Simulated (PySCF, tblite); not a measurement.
# selenium cyanide (C2N2Se): isotopologues and vibrational averages

How do isotopes change the rotational constants and shieldings of selenium cyanide (C2N2Se) (`N#C[Se]C#N`)?

Computed with tblite 0.8.0 (tight binding) and PySCF 2.14.0 (DFT, with response routines of our own); each step states its level. Atoms count from 0 throughout.

### 1 The molecule as given

5 atoms, charge 0, multiplicity 1; geometry from: force field or distance geometry start.

Bonds of the start (Å): C1–Se2 1.97, C3–N4 1.15, N0–C1 1.10, Se2–C3 1.86.

### 2 GFN2-xTB relaxation, lowest of a short conformer search

Job settings and geometry (Å):

```
{"job": {"xc": "GFN2-xTB", "basis": "xTB", "kind": "relax"}, "charge": 0, "multiplicity": 1}
N     -2.418000     0.610600     0.038400
C     -1.518200    -0.027000    -0.027300
Se     0.087900    -1.172900    -0.039900
C      1.496000    -0.025300     0.358900
N      2.386700     0.626100     0.684300
```

Command:

```console
OMP_NUM_THREADS=1 python ens_run.py task.json out
```

One launch serves the whole session.

Output:

```text
step      E/eV     max force
  0    -358.48255    6.773
  1    -357.91858   10.483
  2    -358.63135    3.227
  3    -358.67239    2.770
  4    -358.70299    2.030
  5    -358.73875    1.458
  6    -358.76042    0.601
  7    -358.77456    0.458
  8    -358.78125    0.358
  9    -358.78605    0.197
 10    -358.78733    0.144
 11    -358.78987    0.282
 12    -358.79388    0.521
 13    -358.80060    0.793
 14    -358.80865    0.833
 15    -358.81894    0.447
 16    -358.82253    0.115
 17    -358.82350    0.132
 18    -358.82434    0.108
 19    -358.82498    0.095
 20    -358.82549    0.115
 21    -358.82576    0.055
 22    -358.82584    0.014
 23    -358.82584    0.009
 24    -358.82584    0.005
 25    -358.82585    0.003
```

Gain 0.343 eV; displacement 0.21 Å root mean square.

### 3 Tight optimisation and Hessian

Job settings and geometry (Å):

```
{"job": {"xc": "PBE0", "basis": "pcSseg-1", "grid": 2, "temperatures": [200, 400], "kind": "geom"}, "charge": 0, "multiplicity": 1}
N     -2.176217     0.682575     0.072115
C     -1.304813    -0.056966     0.015407
Se     0.052631    -1.278378    -0.087359
C      1.323169    -0.043279     0.366427
N      2.139719     0.707457     0.647733
```

Output:

```text
step   0  E = -70379.9500183 eV  max force = 1.13114
step   1  E = -70379.9803968 eV  max force = 0.31056
step   2  E = -70379.9843830 eV  max force = 0.11914
step   3  E = -70379.9851461 eV  max force = 0.08152
step   4  E = -70379.9852496 eV  max force = 0.02965
step   5  E = -70379.9852837 eV  max force = 0.01340
step   6  E = -70379.9852938 eV  max force = 0.00157
step   7  E = -70379.9852939 eV  max force = 0.00056
step   8  E = -70379.9852939 eV  max force = 0.00056
step   9  E = -70379.9852939 eV  max force = 0.00019
harmonic wavenumbers (cm-1): 107.9 301.0 338.5 357.6 461.8 550.5 562.4 2306.5 2318.6
```

Wall time 97 s (1 thread of AMD EPYC 9R45, shared host); peak memory 0.67 GiB.

### 4 Displacements along the modes, parent

Job settings and geometry (Å):

```
{"job": {"xc": "PBE0", "basis": "pcSseg-1", "grid": 2, "temperatures": [200, 400], "kind": "vib", "mass_numbers": [14, 12, 80, 12, 14]}, "charge": 0, "multiplicity": 1}
N     -2.294626     0.630847     0.044237
C     -1.351320    -0.036529     0.014424
Se     0.050694    -1.218172    -0.073762
C      1.367334    -0.021216     0.377162
N      2.262406     0.656480     0.652263
```

Output:

```text
mode    cm-1    km/mol   phi_rrr   E(+)/cm-1  E(-)/cm-1
  1    107.92     6.70       3.1      20.59      20.36
  2    300.96     0.72       0.7      55.66      55.61
  3    338.50     2.58       0.2      62.00      61.97
  4    357.62     0.00       0.4      65.35      65.30
  5    461.80     1.78      -4.1      83.26      83.55
  6    550.53     5.93      -0.6      99.16      99.17
  7    562.44     7.38     -69.6      98.77     103.78
  8   2306.48     1.73       2.2     415.65     415.49
  9   2318.62     0.05     467.3     434.63     401.00
```

It took 68 s on 1 thread of AMD EPYC 9R45, shared host; peak memory 0.67 GiB.

### 5 Displacements along the modes, 13C at atom 1

Job settings and geometry (Å):

```
{"job": {"xc": "PBE0", "basis": "pcSseg-1", "grid": 2, "temperatures": [200, 400], "kind": "vib", "mass_numbers": [14, 13, 80, 12, 14]}, "charge": 0, "multiplicity": 1}
N     -2.294626     0.630847     0.044237
C     -1.351320    -0.036529     0.014424
Se     0.050694    -1.218172    -0.073762
C      1.367334    -0.021216     0.377162
N      2.262406     0.656480     0.652263
```

Output:

```text
mode    cm-1    km/mol   phi_rrr   E(+)/cm-1  E(-)/cm-1
  1    107.85     6.70       3.1      20.57      20.34
  2    296.40     0.74       0.3      54.81      54.78
  3    332.32     2.42      -0.0      61.10      61.08
  4    353.69     0.17       0.5      64.89      64.83
  5    454.48     1.76      -4.3      81.94      82.24
  6    546.01     5.93      75.0     101.06      95.69
  7    559.37     7.09      84.8     103.81      97.70
  8   2259.21     1.16     638.4     430.46     384.53
  9   2313.17     0.71    -655.8     393.69     440.87
```

It took 71 s on 1 thread of AMD EPYC 9R45, shared host; peak memory 0.67 GiB.

### 6 Displacements along the modes, 15N at atom 0

Job settings and geometry (Å):

```
{"job": {"xc": "PBE0", "basis": "pcSseg-1", "grid": 2, "temperatures": [200, 400], "kind": "vib", "mass_numbers": [15, 12, 80, 12, 14]}, "charge": 0, "multiplicity": 1}
N     -2.294626     0.630847     0.044237
C     -1.351320    -0.036529     0.014424
Se     0.050694    -1.218172    -0.073762
C      1.367334    -0.021216     0.377162
N      2.262406     0.656480     0.652263
```

Output:

```text
mode    cm-1    km/mol   phi_rrr   E(+)/cm-1  E(-)/cm-1
  1    106.42     6.51      -3.0      20.07      20.29
  2    299.75     0.69       0.5      55.41      55.36
  3    336.93     2.44       0.2      61.72      61.69
  4    356.37     0.03       0.4      65.14      65.08
  5    460.40     1.70      -3.6      83.01      83.27
  6    545.35     6.01      69.7     100.74      95.75
  7    559.87     7.37     -81.4      97.91     103.77
  8   2279.42     1.08     613.7     433.18     389.02
  9   2313.68     0.61    -636.8     394.43     440.24
```

Wall time 74 s (1 thread of AMD EPYC 9R45, shared host); peak memory 0.67 GiB.

### 7 Displacements along the modes, 13C at atom 1, 13C at atom 3

Job settings and geometry (Å):

```
{"job": {"xc": "PBE0", "basis": "pcSseg-1", "grid": 2, "temperatures": [200, 400], "kind": "vib", "mass_numbers": [14, 13, 80, 13, 14]}, "charge": 0, "multiplicity": 1}
N     -2.294626     0.630847     0.044237
C     -1.351320    -0.036529     0.014424
Se     0.050694    -1.218172    -0.073762
C      1.367334    -0.021216     0.377162
N      2.262406     0.656480     0.652263
```

Output:

```text
mode    cm-1    km/mol   phi_rrr   E(+)/cm-1  E(-)/cm-1
  1    107.77     6.69       3.1      20.56      20.32
  2    292.29     0.76       0.7      54.06      54.01
  3    328.96     2.61       0.2      60.25      60.22
  4    346.89     0.00       0.4      63.39      63.35
  5    446.66     1.74      -4.9      80.51      80.85
  6    543.60     5.79      -0.6      97.91      97.93
  7    554.19     6.95     -72.6      97.18     102.41
  8   2254.22     1.85       2.3     406.23     406.06
  9   2265.43     0.06     455.2     424.61     391.84
```

Run time: 72 s. Hardware: 1 thread of AMD EPYC 9R45, shared host; peak memory 0.67 GiB.

### 8 Displacements along the modes, 82Se at atom 2

Job settings and geometry (Å):

```
{"job": {"xc": "PBE0", "basis": "pcSseg-1", "grid": 2, "temperatures": [200, 400], "kind": "vib", "mass_numbers": [14, 12, 82, 12, 14]}, "charge": 0, "multiplicity": 1}
N     -2.294626     0.630847     0.044237
C     -1.351320    -0.036529     0.014424
Se     0.050694    -1.218172    -0.073762
C      1.367334    -0.021216     0.377162
N      2.262406     0.656480     0.652263
```

Output:

```text
mode    cm-1    km/mol   phi_rrr   E(+)/cm-1  E(-)/cm-1
  1    107.73     6.68       3.2      20.55      20.32
  2    300.88     0.72       0.7      55.65      55.59
  3    338.38     2.60       0.2      61.99      61.95
  4    357.62     0.00       0.4      65.35      65.30
  5    461.79     1.78      -4.1      83.26      83.55
  6    548.80     5.88      -0.6      98.85      98.86
  7    560.75     7.25     -69.4      98.47     103.47
  8   2306.46     1.74       2.2     415.64     415.49
  9   2318.60     0.05     467.3     434.63     401.00
```

Run time: 69 s. Hardware: 1 thread of AMD EPYC 9R45, shared host; peak memory 0.67 GiB.

### 9 Displacements along the modes, 15N at atom 0, 15N at atom 4

Job settings and geometry (Å):

```
{"job": {"xc": "PBE0", "basis": "pcSseg-1", "grid": 2, "temperatures": [200, 400], "kind": "vib", "mass_numbers": [15, 12, 80, 12, 15]}, "charge": 0, "multiplicity": 1}
N     -2.294626     0.630847     0.044237
C     -1.351320    -0.036529     0.014424
Se     0.050694    -1.218172    -0.073762
C      1.367334    -0.021216     0.377162
N      2.262406     0.656480     0.652263
```

Output:

```text
mode    cm-1    km/mol   phi_rrr   E(+)/cm-1  E(-)/cm-1
  1    104.91     6.33       2.9      19.99      19.77
  2    298.53     0.64      -0.7      55.11      55.16
  3    335.66     2.35      -0.2      61.41      61.45
  4    354.84     0.00       0.4      64.80      64.75
  5    459.01     1.63      -3.2      82.76      82.99
  6    542.34     5.80       0.6      97.70      97.68
  7    555.10     7.65      62.9     102.21      97.69
  8   2274.28     1.52       2.1     409.83     409.68
  9   2286.82     0.03     454.1     428.42     395.73
```

Run time: 68 s. Hardware: 1 thread of AMD EPYC 9R45, shared host; peak memory 0.67 GiB.

### 10 Displacements along the modes, 15N at atom 0, 13C at atom 1

Job settings and geometry (Å):

```
{"job": {"xc": "PBE0", "basis": "pcSseg-1", "grid": 2, "temperatures": [200, 400], "kind": "vib", "mass_numbers": [15, 13, 80, 12, 14]}, "charge": 0, "multiplicity": 1}
N     -2.294626     0.630847     0.044237
C     -1.351320    -0.036529     0.014424
Se     0.050694    -1.218172    -0.073762
C      1.367334    -0.021216     0.377162
N      2.262406     0.656480     0.652263
```

Output:

```text
mode    cm-1    km/mol   phi_rrr   E(+)/cm-1  E(-)/cm-1
  1    106.35     6.51      -3.0      20.05      20.27
  2    295.09     0.71      -0.1      54.52      54.53
  3    330.06     2.20       0.0      60.72      60.73
  4    353.04     0.26      -0.5      64.81      64.87
  5    453.20     1.70      -4.0      81.71      81.99
  6    539.71     6.04     100.7     100.86      93.64
  7    558.29     7.03     100.4     104.21      96.97
  8   2226.54     0.96     627.3     424.17     379.03
  9   2312.94     0.79    -662.5     393.42     441.08
```

Wall time 68 s (1 thread of AMD EPYC 9R45, shared host); peak memory 0.67 GiB.

### 11 Vibrational averages by isotopologue

Job settings and geometry (Å):

```
{"job": {"xc": "PBE0", "basis": "pcSseg-1", "grid": 2, "temperatures": [200, 400], "kind": "iso"}, "charge": 0, "multiplicity": 1}
N     -2.294626     0.630847     0.044237
C     -1.351320    -0.036529     0.014424
Se     0.050694    -1.218172    -0.073762
C      1.367334    -0.021216     0.377162
N      2.262406     0.656480     0.652263
```

Output:

```text
parent
  Be/MHz 5877.837 2616.806 1810.689
  B0/MHz 5904.51 2612.398 1807.244
  ZPE/cm-1 3652.4
  <sigma>(0 K)/ppm -115.618 78.199 1513.111 78.199 -115.617
13C at atom 1
  Be/MHz 5854.431 2591.593 1796.384
  B0/MHz 5880.665 2587.212 1792.946
  ZPE/cm-1 3611.2
  <sigma>(0 K)/ppm -115.474 78.226 1513.679 78.200 -115.608
15N at atom 0
  Be/MHz 5773.665 2546.835 1767.27
  B0/MHz 5799.73 2542.601 1763.942
  ZPE/cm-1 3629.1
  <sigma>(0 K)/ppm -115.546 78.217 1513.294 78.199 -115.614
13C at atom 1, 13C at atom 3
  Be/MHz 5830.748 2566.649 1782.158
  B0/MHz 5856.616 2562.308 1778.74
  ZPE/cm-1 3570.0
  <sigma>(0 K)/ppm -115.455 78.230 1514.265 78.230 -115.454
82Se at atom 2
  Be/MHz 5825.272 2616.806 1805.67
  B0/MHz 5851.655 2612.412 1802.256
  ZPE/cm-1 3650.5
  <sigma>(0 K)/ppm -115.618 78.199 1513.176 78.199 -115.616
15N at atom 0, 15N at atom 4
  Be/MHz 5664.886 2481.42 1725.562
  B0/MHz 5690.381 2477.344 1722.352
  ZPE/cm-1 3605.7
  <sigma>(0 K)/ppm -115.540 78.219 1513.485 78.219 -115.538
15N at atom 0, 13C at atom 1
  Be/MHz 5754.387 2523.04 1753.993
  B0/MHz 5780.087 2518.825 1750.67
  ZPE/cm-1 3587.6
  <sigma>(0 K)/ppm -115.399 78.245 1513.859 78.201 -115.605
```

Rotational constants (MHz) at equilibrium and in the ground state:

```tsv
isotopologue	Be	B0	zero-point change (cm⁻¹)
parent	5877.8, 2616.8, 1810.7	5904.5, 2612.4, 1807.2	0.0
13C at atom 1	5854.4, 2591.6, 1796.4	5880.7, 2587.2, 1792.9	-41.2
15N at atom 0	5773.7, 2546.8, 1767.3	5799.7, 2542.6, 1763.9	-23.4
13C at atom 1, 13C at atom 3	5830.7, 2566.6, 1782.2	5856.6, 2562.3, 1778.7	-82.4
82Se at atom 2	5825.3, 2616.8, 1805.7	5851.7, 2612.4, 1802.3	-1.9
15N at atom 0, 15N at atom 4	5664.9, 2481.4, 1725.6	5690.4, 2477.3, 1722.4	-46.7
15N at atom 0, 13C at atom 1	5754.4, 2523.0, 1754.0	5780.1, 2518.8, 1750.7	-64.8
```

Shieldings of the first species (ppm): at equilibrium, the vibrational parts at 0 K, and the averages:

```tsv
atom	equilibrium	anharmonic	harmonic	0 K	200 K	400 K
N0	-109.08	1.96	-8.50	-115.62	-116.06	-117.76
C1	79.60	0.51	-1.91	78.20	78.05	77.72
Se2	1558.70	-7.07	-38.52	1513.11	1508.40	1493.05
C3	79.59	0.51	-1.90	78.20	78.05	77.72
N4	-109.09	1.96	-8.48	-115.62	-116.05	-117.75
```

Isotope effects on the shieldings at 0 K (ppb; positive means more shielded):

```tsv
atom	13C at atom 1	15N at atom 0	13C at atom 1, 13C at atom 3	82Se at atom 2	15N at atom 0, 15N at atom 4	15N at atom 0, 13C at atom 1
N0	144	72	163	1	78	219
C1	27	19	31	0	21	46
Se2	568	182	1154	65	374	747
C3	1	1	31	0	21	2
N4	9	3	163	1	78	11
```

### 12 What came out

| quantity | value |
| --- | --- |
| point group | C2v |
| B0 of the first species | 5904.5, 2612.4, 1807.2 MHz |
| zero-point energy | 3652 cm⁻¹ |
| zero-point change of σ(Se2) | -45.59 ppm |

In words: Zero-point motion changes the shielding of Se2 most, by -45.59 ppm. The largest secondary isotope effect is 1154 ppb on Se2, 1 bond from the change (13C at atom 1, 13C at atom 3). The job flags a low mode; perturbation theory is less sure for low modes. Spin-orbit coupling is left out, which matters at and beside the heavy atoms.
